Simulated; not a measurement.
# Li2TaO3: the cost of one run

Method: DFT PBE, scalar-relativistic, plane waves, PAW.

## 1. Starting point

It takes space group P-3m1 (No. 164, trigonal). Conventional cell: a = 4.202 Å, b = 4.202 Å, c = 5.126 Å, α = 90.00°, β = 90.00°, γ = 120.00°. Around Li (site symmetry 3m) lie 3 O at 1.69 Å. Ta (site symmetry -3m) has 6 Li at 2.79 Å as nearest neighbours. O (site symmetry 2/m) is surrounded by 2 Li at 1.69 Å.

Coordinates:

```xyz
6
Lattice="4.2024 0.0000 0.0000 -2.1012 3.6394 0.0000 0.0000 0.0000 5.1255" Properties=species:S:1:pos:R:3 pbc="T T T"
Li    2.1012    1.2131    3.9469
Li    0.0000    2.4263    1.1786
Ta    0.0000    0.0000    2.5628
O     2.1012    0.0000    0.0000
O     1.0506    1.8197    0.0000
O    -1.0506    1.8197    0.0000
```

A structure generator made this guess: species swapped into a database cell of CsCu3S2 (P-3m1, No. 164), with Ta on the Cs sites, O on the Cu sites and Li on the S sites. Lengths come from tabulated atomic sizes and are only a guess.

## 2. Probe: one point on a coarse mesh

input.yaml

```yaml
crystal:
  lattice:
    - [4.20241012, 0.0, 0.0]
    - [-2.10120506, 3.63939392, 0.0]
    - [0.0, 0.0, 5.12554171]
  atoms:
    - { symbol: Li, position: [0.66666667, 0.33333333, 0.77004528] }
    - { symbol: Li, position: [0.33333333, 0.66666667, 0.22995472] }
    - { symbol: Ta, position: [0.0, 0.0, 0.5] }
    - { symbol: O, position: [0.5, 0.0, 0.0] }
    - { symbol: O, position: [0.5, 0.5, 0.0] }
    - { symbol: O, position: [0.0, 0.5, 0.0] }
basis:
  ecutwfc: 420
kpoints:
  mp_grid: { grid: [6, 6, 4] }
hamiltonian:
  xc: pbe
scf:
  occupations: { method: gaussian, width: 0.1 }
  lower_state_search: "off"
output:
  forces: true
  stress: true
  eigenvalues: true
```

Command:

```sh
> dft run input.yaml --threads 1 --pin off --max-ram 2560MiB --backend cpu --events-out ev --progress --plain --runs-dir out
```

**Question.** How long does this run take on 1 thread of Intel Xeon at 2.50GHz (Skylake/Cascade Lake), shared host, and how much memory does it need?

About 5.3 s, with a peak of 0.38 GiB.
